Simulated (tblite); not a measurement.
# C5H9N3Si2: the cost of one run

The runs use tblite 0.8.0 and PySCF 2.14.0, with density-fitted response routines of our own; the level of theory stands in each step. All values are computed, except where a source is named. Atoms are numbered from 0 throughout.

**1. Starting geometry**

19 atoms, charge 0, multiplicity 1; geometry from: force field or distance geometry start.

Bonds of the start (Å): C0–C1 1.38, C1–C2 1.39, C2–C3 1.41, C3–Si4 1.87, Si4–N5 1.71, N5–Si6 1.69, Si6–N7 1.70, C3–N8 1.35, N8–C9 1.34, C9–C0 1.39, N7–Si4 1.71, C0–H10 1.07, C1–H11 1.10, C2–H12 1.09, Si4–H13 1.47, N5–H14 1.02, Si6–H15 1.46, Si6–H16 1.48, N7–H17 1.01, C9–H18 1.09.

**2. Optimising the geometry with GFN2-xTB**

The job: settings as JSON, then the geometry in Å.

```
{"job": {"kind": "relax", "xc": "GFN2-xTB", "basis": "xTB"}, "charge": 0, "multiplicity": 1}
C      3.115500     0.218800    -0.566900
C      2.863400    -0.720900     0.413300
C      1.569300    -0.986200     0.830600
C      0.520900    -0.269000     0.213700
Si    -1.272000    -0.530300     0.681500
N     -2.087300     0.964300     0.880800
Si    -3.398000     0.378300    -0.016900
N     -2.250800    -0.660500    -0.715200
N      0.746000     0.654000    -0.750000
C      2.018200     0.879700    -1.113700
H      4.112100     0.439200    -0.900600
H      3.693000    -1.264700     0.879700
H      1.365400    -1.720900     1.610100
H     -1.609500    -1.518900     1.715200
H     -1.578500     1.617100     0.286600
H     -3.848700     1.383000    -0.976000
H     -4.364400    -0.348500     0.834800
H     -1.763100    -0.137400    -1.426700
H      2.158600     1.632100    -1.887800
```

On the command line:

```console
$ OMP_NUM_THREADS=1 python probes_run.py task.json out
```

One launch serves the whole session: the jobs run in the order shown.

Q: Estimate the wall time and peak memory of this first job on 1 thread of Arm Neoverse N1, shared host.

About 1.6 s, with a peak of 0.18 GiB.
